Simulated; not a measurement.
# BeCdTeSe: a trial structure relaxed

Where does this trial cell of BeCdTeSe go when cell and atoms are let free?

Method: DFT PBE, scalar-relativistic, plane waves, PAW.

## 1. The starting structure

It takes space group P3m1 (No. 156, trigonal). Conventional cell: a = 4.581 Å, b = 4.581 Å, c = 5.472 Å, α = 90.00°, β = 90.00°, γ = 120.00°. Around Be (site symmetry 3m) lie 3 Se at 2.70 Å. Cd (site symmetry 3m) is surrounded by 3 Te at 2.71 Å. Around Te (site symmetry 3m) lie 1 Se at 1.94 Å and 3 Cd at 2.71 Å. Se (site symmetry 3m) is surrounded by 1 Te at 1.94 Å and 3 Be at 2.70 Å.

Structure file:

```xyz
4
Lattice="4.5812 0.0000 0.0000 -2.2906 3.9675 0.0000 0.0000 0.0000 5.4721" Properties=species:S:1:pos:R:3 pbc="T T T"
Be    0.0000    0.0000    0.0000
Cd    0.0000    2.6450    2.4318
Te    2.2906    1.3225    3.0064
Se    2.2906    1.3225    4.9418
```

The cell is invented: species swapped into a database cell of SrGaSiH (P3m1, No. 156), with Be on the Sr sites, Te on the Ga sites, Cd on the Si sites and Se on the H sites. The dimensions are guesses.

## 2. Probe: one point on a coarse mesh

The input, input.yaml:

```yaml
crystal:
  lattice:
    - [4.58121772, 0.0, 0.0]
    - [-2.29060886, 3.96745092, 0.0]
    - [0.0, 0.0, 5.47206185]
  atoms:
    - { symbol: Be, position: [0.0, 0.0, 0.0] }
    - { symbol: Cd, position: [0.33333333, 0.66666667, 0.44440001] }
    - { symbol: Te, position: [0.66666667, 0.33333333, 0.54939997] }
    - { symbol: Se, position: [0.66666667, 0.33333333, 0.90310001] }
basis:
  ecutwfc: 420
kpoints:
  mp_grid: { grid: [6, 6, 4] }
hamiltonian:
  xc: pbe
scf:
  occupations: { method: gaussian, width: 0.1 }
  lower_state_search: "off"
output:
  forces: true
  stress: true
  eigenvalues: true
```

On the command line:

```
> dft run input.yaml --threads 1 --pin off --max-ram 2560MiB --backend cpu --events-out ev --progress --plain --runs-dir out
```

Standard output, cut to the lines that bear on the results:

```text
[...]
SCF converged after 8 iterations
Free energy (F): -20788.729852 eV
[...]
E sigma→0 (E₀):  -20788.723926 eV
Entropy (-TS):   -0.011851 eV (-2.963 meV/atom)
Fermi energy:    9.360641 eV
[...]
--- Forces (eV/Å), atoms counted from 1 ---
  atom   1  Be    -0.00000000     0.00000000     0.16905423
  atom   2  Cd    -0.00000000     0.00000000    -1.20328602
  atom   3  Te    -0.00000000    -0.00000000   -22.56607901
  atom   4  Se     0.00000000    -0.00000000    23.60034985
[...]
--- Stress (GPa, compression-positive) ---
        5.142169       0.000000       0.000000
        0.000000       5.142169      -0.000000
        0.000000      -0.000000      72.944799
  P = ⅓ Tr σ = 27.7430 GPa (277.430 kbar)
--- Band table (eV; the first three rows and the last of 24) ---
[...]
```

Run time: 14 s. Hardware: 1 thread of Intel Xeon at 2.50GHz (Skylake/Cascade Lake), shared host; peak memory 0.41 GiB.

The probe gives pressure 27.7 GPa, largest force 23.60 eV/Å, gap on this mesh none (metal). A cheap, loose relaxation comes first.

(Part 1 of 4 ends here.)
